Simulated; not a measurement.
# Mt in [Rn] 5f14 6d7 7s2: an all-electron calculation

Wanted: eigenvalues, radial structure and energy terms of neutral meitnerium.

The numbers are computed with a radial shooting solver on a logarithmic mesh, Libxc functionals (scalar-relativistic Kohn-Sham, RPBE, spin-polarised, spherical densities, finite nucleus; open shells are filled with parallel spins first), except any that are marked as measured or tabulated.

## (1) Starting point

```
element            : meitnerium (Z = 109)
charge             : 0
electrons          : 109
configuration      : [Rn] 5f14 6d7 7s2
nuclear rms radius : 6.0196 fm
```

Outer shells as boxes (Hund's rule):

Mt
```
[Rn] core
5f [↑↓][↑↓][↑↓][↑↓][↑↓][↑↓][↑↓]
6d [↑↓][↑↓][↑ ][↑ ][↑ ]
7s [↑↓]
```

In the logs a row gives level, spin channel, occupation and eigenvalue; Etot, Ekin, Encl (electron-nucleus), Eh (Hartree) and Exc are energies, all in hartree; err is the last residual, it the number of iterations.

## (2) Self-consistent calculation

The run's settings:

```text
Z 109
configuration [Rn] 5f14 6d7 7s2
relativity scalar-relativistic
functional rpbe,pbe
spin polarised
nucleus finite rms 6.0196 fm
c 137.035999084
```

Log:

```text
1s      1   1.0000       -6558.83235555
2s      1   1.0000       -1317.26503822
2p      1   3.0000       -1008.89785446
3s      1   1.0000        -350.13689675
3p      1   3.0000        -267.50504606
3d      1   5.0000        -214.32032965
4s      1   1.0000         -98.23783396
4p      1   3.0000         -71.46520648
4d      1   5.0000         -51.20819042
4f      1   7.0000         -31.96750552
5s      1   1.0000         -24.58103534
5p      1   3.0000         -15.75934936
5d      1   5.0000          -8.49573361
5f      1   7.0000          -1.83761566
6s      1   1.0000          -4.12084080
6p      1   3.0000          -1.87701642
6d      1   5.0000          -0.24039920
7s      1   1.0000          -0.31427376
1s      2   1.0000       -6558.83243835
2s      2   1.0000       -1317.26200457
2p      2   3.0000       -1008.89505304
3s      2   1.0000        -350.13581529
3p      2   3.0000        -267.50393921
3d      2   5.0000        -214.31819648
4s      2   1.0000         -98.23535345
4p      2   3.0000         -71.46303640
4d      2   5.0000         -51.20555234
4f      2   7.0000         -31.96497246
5s      2   1.0000         -24.57486604
5p      2   3.0000         -15.75419379
5d      2   5.0000          -8.49099863
5f      2   7.0000          -1.82669713
6s      2   1.0000          -4.09678278
6p      2   3.0000          -1.82888959
6d      2   2.0000          -0.17945171
7s      2   1.0000          -0.26786728
Etot -43590.55593621638
Ekin 56382.1446095306
Encl -114998.85430828776
Eh 15675.085939971108
Exc -648.9321774303271
err 1.1630551566502346e-08
it 15
```

## (3) Orbitals and density

Sizes of the orbitals, from the radial functions (bohr):

```
  level  occupation  energy (eV)      <r>  outermost maximum (interpolated)  90 % within  nodes
1s down           1      -178475  0.01033                           0.00567       0.0196      0
  1s up           1      -178475  0.01033                           0.00567       0.0196      0
  2s up           1       -35845  0.04335                            0.0362       0.0685      1
2s down           1       -35845  0.04335                            0.0362       0.0685      1
  2p up           3       -27454  0.04307                            0.0331       0.0708      0
2p down           3       -27453  0.04307                            0.0331       0.0708      0
  3s up           1      -9527.7   0.1129                             0.104        0.167      2
3s down           1      -9527.7   0.1129                             0.104        0.167      2
  3p up           3      -7279.2   0.1216                             0.112        0.182      1
3p down           3      -7279.2   0.1216                             0.112        0.182      1
  3d up           5      -5832.0   0.1120                            0.0925        0.173      0
3d down           5      -5831.9   0.1120                            0.0925        0.173      0
  4s up           1      -2673.2   0.2409                             0.231        0.344      3
4s down           1      -2673.1   0.2409                             0.231        0.344      3
  4p up           3      -1944.7   0.2683                             0.256        0.386      2
4p down           3      -1944.6   0.2683                             0.256        0.386      2
  4d up           5      -1393.4   0.2770                             0.259        0.408      1
4d down           5      -1393.4   0.2770                             0.259        0.408      1
  4f up           7      -869.88   0.2639                             0.219        0.402      0
4f down           7      -869.81   0.2639                             0.219        0.402      0
  5s up           1      -668.88   0.4786                             0.463        0.673      4
5s down           1      -668.72   0.4787                             0.463        0.673      4
  5p up           3      -428.83   0.5509                             0.527        0.780      3
5p down           3      -428.69   0.5509                             0.527        0.780      3
  5d up           5      -231.18   0.6251                             0.581        0.902      2
5d down           5      -231.05   0.6249                             0.581        0.901      2
  6s up           1      -112.13    1.001                             0.932         1.41      5
6s down           1      -111.48   0.9973                             0.931         1.41      5
  6p up           3      -51.076    1.262                              1.14         1.81      4
  5f up           7      -50.004   0.7766                             0.654         1.18      1
6p down           3      -49.767    1.256                              1.13         1.80      4
5f down           7      -49.707   0.7737                             0.654         1.18      1
  7s up           1       -8.552    2.656                              2.26         3.90      6
7s down           1       -7.289    2.753                              2.30         4.09      6
  6d up           5       -6.542    1.965                              1.54         3.03      3
6d down           2       -4.883    2.022                              1.53         3.17      3
```

The radial density on a logarithmic grid:

```csv
r (bohr),4πr²ρ (e/bohr)
0.000542,29.69
0.000862,49.43
0.00138,78.77
0.00222,116.3
0.00355,152.9
0.00569,169.6
0.00906,154.9
0.0145,145.2
0.0233,197.1
0.0373,220.6
0.0598,179.4
0.0959,224.6
0.153,152.5
0.245,167.5
0.392,70.25
0.629,61.69
1.01,25.47
1.60,9.605
2.57,2.942
4.12,0.4413
```

Slater integrals of the outer shells (eV):

```
integral  shells   value
      F0  6d, 6d  12.593
      F2  6d, 6d   6.550
      F4  6d, 6d   4.327
      F0  6d, 7s  10.388
      G2  6d, 7s   3.825
      F0  6d, 5f  16.058
      F2  6d, 5f   4.525
      F4  6d, 5f   2.212
      G1  6d, 5f   1.606
      G3  6d, 5f   1.398
```

X-ray form factor f at sin θ/λ (1/Å): 0.05: 107.55, 0.15: 98.73, 0.25: 88.23, 0.4: 74.55, 0.6: 60.53, 1: 43.13, 1.5: 31.52.

## (4) Results

| quantity | value |
| --- | --- |
| total energy | -43590.5559 hartree |
| exchange-correlation share of it | 1.49 % |
| −T/E | 1.2934 |
| highest occupied level | 6d down, -4.883 eV |
| most extended occupied level | 7s down, <r> = 2.75 bohr |
| radius at density 0.001 e/bohr³ | 4.53 bohr |
| maxima of the radial density | 5 |

The radial density shows 5 maxima for 7 occupied principal shells; where shells overlap, one shows as a shoulder or not at all. −T/E is 1.293: with relativity the kinetic term as defined here no longer equals −E. No measured value stands beside this run: past hassium the ground configuration itself is only predicted.

Run time: the run behind this took 0.39 s of wall time on one thread (processor not recorded).
